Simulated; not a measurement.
# FeSi (Pm-3m): from the listed cell to zero pressure, part 2 of 2

Where does the pressure of FeSi (Pm-3m) vanish?

DFT PBEsol, scalar-relativistic, plane waves, PAW. The steps go on from the part before.

## Step 4: Next volume, run 3

File input.yaml:

```yaml
crystal:
  lattice:
    - [2.7315396637, 0.0, 0.0]
    - [0.0, 2.7315396637, 0.0]
    - [0.0, 0.0, 2.7315396637]
  atoms:
    - { symbol: Fe, position: [0.0, 0.0, 0.0], spin: 0.05 }
    - { symbol: Si, position: [0.5, 0.5, 0.5] }
basis:
  ecutwfc: 420
  ecutrho_ratio: 4
kpoints:
  mp_grid: { grid: [16, 16, 16] }
hamiltonian:
  xc: pbesol
scf:
  occupations: { method: gaussian, width: 0.05 }
output:
  forces: true
  stress: true
  eigenvalues: true
  populations: true
magnetization:
  spin_polarized: true
```

On the command line:

```
dft run input.yaml --threads 1 --pin off --max-ram 2560MiB --backend cpu --events-out ev --progress --plain --runs-dir out
```

Output:

```text
Warning: RAYON_NUM_THREADS=1 ignored (pool sized by the plan → 1); use --threads N
Engine: dft, aarch64-unknown-linux-gnu
Pseudopotentials: kind: paw
Pseudopotential: Fe, paw, valence charge 16, recommended cutoff 420 eV (normal), Fe.paw
Pseudopotential: Si, paw, valence charge 4, recommended cutoff 420 eV (normal), Si.paw
Functional definition: PBEsol
  exchange = pbesol_x
  correlation = pbesol_c
Crystal: 2 atoms, lattice volume = 20.381 Å³
Basis set: ecut = 420 eV, 389 PW (Γ), exchange–correlation on 40×40×40 points (8 copies of the dense FFT grid, shifted against one another)
Bands: 15, of which v1, the nominal top of the filled ones, is band 10 counted from 1 (9 counted from 0)
Symmetry: 48 space group operations
Space group: Pm-3m (ITA 221), of the structure as read, at distance tolerance 2.7e-5 Å
Magnetic group: BNS 221.92 (UNI 1594), of the structure as read, at distance tolerance 2.7e-5 Å
k-points: 165 of 4096
Non-local potential: Fe, projectors of the file, l = 0: 3, l = 1: 2, l = 2: 3, l = 3: 1
Non-local potential: Si, projectors of the file, l = 0: 2, l = 1: 2, l = 2: 2
PAW form: soft (Blöchl's): semilocal exchange-correlation on the pseudo side does not see the compensation charge
PAW frozen core: Fe, regenerated for the run's functional, and the local potential with it (the file was generated under x = pbe(κ = 0.804, μ = 0.2195149727645171), c = pbe(β = 0.06672455060314922))
PAW frozen core: Si, regenerated for the run's functional, and the local potential with it (the file was generated under x = pbe(κ = 0.804, μ = 0.2195149727645171), c = pbe(β = 0.06672455060314922))
PAW one-centre angular grid: Fe, 590 points (default); XC on 64 Gauss nodes
PAW one-centre angular grid: Si, 110 points (default); XC on 64 Gauss nodes
Initial density: superposition of atomic densities (chi_scale 0.1, normalization cell)
Starting moments: Σ|m| = 0.05 μB on 1 of 2 sites
Initial wavefunctions: pseudopotential atomic-orbital guess
Functional: x = pbesol(κ = 0.804, μ = 0.12345679012345678), c = pbesol(β = 0.046)
SCF iter   1: F=—  HF=-5071.124044 eV  |F-HF|=—  |Δ(HF+E_count)|=         —  Δρ=8.49e-2 (↑8.49e-2 ↓7.83e-2)  dr2=3.38e0  dr2_m=2.65e-3  M=0.002 μB ∫|m|=0.006 μB  β_m=0.30  ethr=3.10e-3  ⟨swp⟩=4.2  Hψ=23598  notcnv=0
Mixer restart at iter 1: flushing history
preconditioner: auto → none  [metal: Δε(μ)=0.019 eV  Ē_g=9.710 eV  σ=0.050 eV  W_gap=0.21  n_scr=6 (ndim 8)  ℏωp=28.5 eV  f_vac=0.000  D(μ)=0.48/eV (n_scr^D=0)  sad-step TF]
SCF iter   2: F=—  HF=-5069.767587 eV  |F-HF|=—  |Δ(HF+E_count)|=    1.36e0  Δρ=2.42e-2 (↑2.42e-2 ↓2.27e-2)  dr2=2.10e-1  dr2_m=1.59e-3  M=0.000 μB ∫|m|=0.003 μB  β_m=0.32  ethr=3.10e-3  ⟨swp⟩=3.3  Hψ=11966  notcnv=0  defer=312
SCF iter   3: F=—  HF=-5070.414686 eV  |F-HF|=—  |Δ(HF+E_count)|=   6.47e-1  Δρ=1.66e-2 (↑1.50e-2 ↓1.66e-2)  dr2=1.47e-1  dr2_m=7.38e-4  M=0.000 μB ∫|m|=0.002 μB  β_m=0.64  ethr=1.05e-3  ⟨swp⟩=2.0  Hψ=7183  notcnv=0  defer=319
SCF iter   4: F=—  HF=-5071.518571 eV  |F-HF|=—  |Δ(HF+E_count)|=    1.10e0  Δρ=9.82e-3 (↑9.11e-3 ↓9.82e-3)  dr2=7.33e-2  dr2_m=2.63e-5  M=0.000 μB ∫|m|=0.001 μB  β_m=0.82  ethr=7.36e-4  ⟨swp⟩=3.5  Hψ=10235  notcnv=0  defer=314
SCF iter   5: F=—  HF=-5071.610311 eV  |F-HF|=—  |Δ(HF+E_count)|=   9.17e-2  Δρ=7.66e-4 (↑6.43e-4 ↓7.66e-4)  dr2=5.57e-4  dr2_m=1.06e-6  M=0.000 μB ∫|m|=0.000 μB  β_m=0.91  ethr=3.67e-4  ⟨swp⟩=2.6  Hψ=9840  notcnv=0  defer=270
SCF iter   6: F=—  HF=-5071.611901 eV  |F-HF|=—  |Δ(HF+E_count)|=   1.59e-3  Δρ=1.13e-3 (↑1.13e-3 ↓1.09e-3)  dr2=7.63e-4  dr2_m=5.02e-8  M=0.000 μB ∫|m|=0.000 μB  β_m=0.91  ethr=2.78e-6  ⟨swp⟩=2.0  Hψ=9573  notcnv=0  defer=270
SCF iter   7: F=—  HF=-5071.611794 eV  |F-HF|=—  |Δ(HF+E_count)|=   1.07e-4  Δρ=3.65e-4 (↑3.53e-4 ↓3.65e-4)  dr2=9.22e-5  dr2_m=6.67e-9  M=0.000 μB ∫|m|=0.000 μB  β_m=0.79  ethr=2.78e-6  ⟨swp⟩=2.5  Hψ=7657  notcnv=0  defer=270
SCF iter   8: F=—  HF=-5071.611802 eV  |F-HF|=—  |Δ(HF+E_count)|=   8.32e-6  Δρ=1.11e-4 (↑1.05e-4 ↓1.11e-4)  dr2=7.60e-6  dr2_m=1.84e-9  M=0.000 μB ∫|m|=0.000 μB  β_m=0.84  ethr=4.61e-7  ⟨swp⟩=2.1  Hψ=5745  notcnv=0  defer=270
SCF iter   9: F=—  HF=-5071.611802 eV  |F-HF|=—  |Δ(HF+E_count)|=   1.18e-7  Δρ=1.26e-5 (↑9.57e-6 ↓1.26e-5)  dr2=8.86e-8  dr2_m=4.38e-10  M=0.000 μB ∫|m|=0.000 μB  β_m=0.92  ethr=3.80e-8  ⟨swp⟩=2.1  Hψ=5941  notcnv=0  defer=270
SCF iter  10: F=—  HF=-5071.611802 eV  |F-HF|=—  |Δ(HF+E_count)|=   2.22e-8  Δρ=1.48e-6 (↑1.48e-6 ↓4.47e-7)  dr2=5.59e-10  dr2_m=5.67e-11  M=0.000 μB ∫|m|=0.000 μB  β_m=0.96  ethr=4.43e-10  ⟨swp⟩=2.2  Hψ=7031  notcnv=0  defer=270
SCF iter  11: F=-5071.611802 eV  HF=-5071.611802 eV  |F-HF|=1.04e-9  |Δ(HF+E_count)|=  2.10e-10  Δρ=1.30e-6 (↑1.30e-6 ↓1.20e-6)  dr2=1.17e-9  dr2_m=5.17e-13  M=0.000 μB ∫|m|=0.000 μB  ethr=2.79e-12  ⟨swp⟩=5.1  Hψ=16865  notcnv=0
SCF 1 converged in 11 iterations: F = -5071.611802 eV  dr2 = 1.17e-9
WARN: the starting moments were not kept: the SCF closed with an absolute magnetisation of 1.0e-6 μB, where they sum to 0.05 μB in size (1 site). That is at most 0.1 of that sum. Measured as dr2_m measures the in/out step, that magnetisation stands 1.0e-12 eV from none, at or under the dr2_threshold of 1.0e-7 eV: it is no larger than a step whose dr2_m would equal this threshold. The system may hold no moment; this SCF shows only that its start led to no more than that. To try another start: raise the starting moments (crystal.atoms[].spin, magnetization.per_species, magnetization.initial_magnetization, or on a non-collinear deck that types none of these the spinor_matrix: blocks that start its atoms; where the total moment is fixed, keep their sum and leave initial_magnetization as it is; typed ones take the place of any that the run laid by itself, positive ones on a crystal's lanthanoids without a Hubbard term where scf.initial_density.shell_occupations: [] is typed) or, if the notice of its spin-set hold's release reads "site moments contracting" or "site moments show no strong build", lengthen the hold (scf.mixing.spin_hold: { on: { confirm: 4 } }). Each may lead to a state that holds a moment. A second SCF, from the converged charge density, with the starting moments and any scf.initial_density.shell_occupations laid on it anew, would have followed, and was not run: the deck does not ask for one (magnetization.retry_lost_moments is false, the default). To let it run, set magnetization.retry_lost_moments: true and run the deck again, where that key's refused combinations let it; where memory then withholds it, that run's warning says so.
SCF converged after 11 iterations
Magnetization: 0.0000 μB (10.0000 up, 10.0000 down)
Absolute magnetization: 0.0000 μB (∫|ρ↑−ρ↓|, with the PAW one-centre terms)
Spin contamination: 0.0000 ħ² per cell (⟨S²⟩ above its minimum at these occupations)
Per-site moments (μB) at R_I (Å): [(6.449903973351536e-7, 0.9758028803362134), (-1.3649904587058405e-7, 0.9758028803362134)]
Free energy (F): -5071.611802 eV
Harris-Foulkes:  -5071.611802 eV  (|F-HF|=1.04e-9)
Internal energy: -5071.611145 eV  (E = F + TS)
E sigma→0 (E₀):  -5071.611474 eV
Entropy (-TS):   -0.000658 eV (-0.329 meV/atom)
Fermi energy:    18.834512 eV
--- Per-component energies (eV) ---
  E_band       = -169.200639
  E_kinetic    = 407.858892
  E_local      = -2495.504636  (includes V_loc(G=0)·N_el)
  E_nonlocal   = 238.775576
  E_hartree    = 1091.624045
  E_xc         = -177.649538
  E_vxc        = -206.049166  (∫ρ·V_xc dr)
  E_paw        = -1832.192892  (= ΣΔE_a)
  E_vpaw       = -297.532398  (= ΣTr[D̂ρ^β])
  E_aug_tail   = 0.000736  (compensation charges beyond the density's cutoff)
  E_ewald      = -2304.734089
  E_core_change = 0.210762  (= ΣΔE_core)
  E_smearing   = -0.000658  (= −TS)
  E_closure    = 0.000000  (closes the sum)
  Σ components = -5071.611802   (vs F -5071.611802, Δ=0.00e0)
--- Forces (eV/Å), atoms counted from 1 ---
  atom   1  Fe    -0.00000000    -0.00000000     0.00000000
  atom   2  Si     0.00000000    -0.00000000     0.00000000
  max |Σ_I F_I| component: 2.48e-30 eV/Å
--- Stress (GPa, compression-positive) ---
        0.139778       0.000000       0.000000
        0.000000       0.139778       0.000000
        0.000000       0.000000       0.139778
  P = ⅓ Tr σ = 0.1398 GPa (1.398 kbar)
--- Band table (eV; the first three rows and the last of 330) ---
  k-point 0 ↑: bands = ["-68.0795", "-34.2756", "-34.2756", "-34.2756", "4.2846", "14.7933", "14.7933", "17.9647", "17.9647", "17.9647", "22.1855", "22.1855", "22.1855", "27.0121", "27.0121"]
  k-point 1 ↑: bands = ["-68.0791", "-34.2802", "-34.2753", "-34.2753", "4.3642", "14.7493", "14.8252", "17.8706", "17.8706", "17.9721", "21.7249", "22.3431", "22.3431", "26.9598", "27.4684"]
  k-point 2 ↑: bands = ["-68.0780", "-34.2930", "-34.2742", "-34.2742", "4.6020", "14.5818", "14.9177", "17.6288", "17.6288", "17.9935", "20.7871", "22.7773", "22.7773", "26.8074", "28.3787"]
  k-point 164 ↓: bands = ["-68.0495", "-34.3655", "-34.3655", "-34.3655", "12.5998", "12.5998", "12.5998", "17.5423", "18.8988", "18.8988", "20.4185", "20.4185", "20.4185", "23.4444", "23.4444"]
--- Löwdin populations: 2 sites ---
  site symbol       q [e]    m [muB]
     0     Fe     15.8546     0.0000
     1     Si      3.8605    -0.0000
  spilling = 0.014247 (of n_electrons = 20.000000)
```

Wall time 8.7 s (1 thread of Arm Neoverse V2, shared host); peak memory 0.38 GiB.

Result: volume 10.190 Å³/atom, pressure 0.14 GPa, a metal on this mesh, no moment left.

## Step 5: The runs together

```csv
run,functional,volume (Å³/atom),pressure (GPa),energy from the first of its functional (meV/atom),k mesh
1,PBEsol,10.366,-4.22,0.0,16×16×16
2,PBEsol,10.075,3.01,-1.1,16×16×16
3,PBEsol,10.190,0.14,-2.2,16×16×16
```

## Step 6: Results

What follows sums up all 2 parts. Changes of volume or cell count from the first structure of part 1.

| quantity | value |
| --- | --- |
| volume | 10.190 Å³/atom |
| pressure | 0.14 GPa |
| conventional cell | a = 2.732 Å, b = 2.732 Å, c = 2.732 Å, α = 90.00°, β = 90.00°, γ = 90.00° |
| gap on the mesh | none (metal) |

In words: The volume went from 10.37 to 10.19 Å³/atom (-1.7 %), where 0.14 GPa is left. A run loses the moments it was seeded with; other starts can end magnetic.
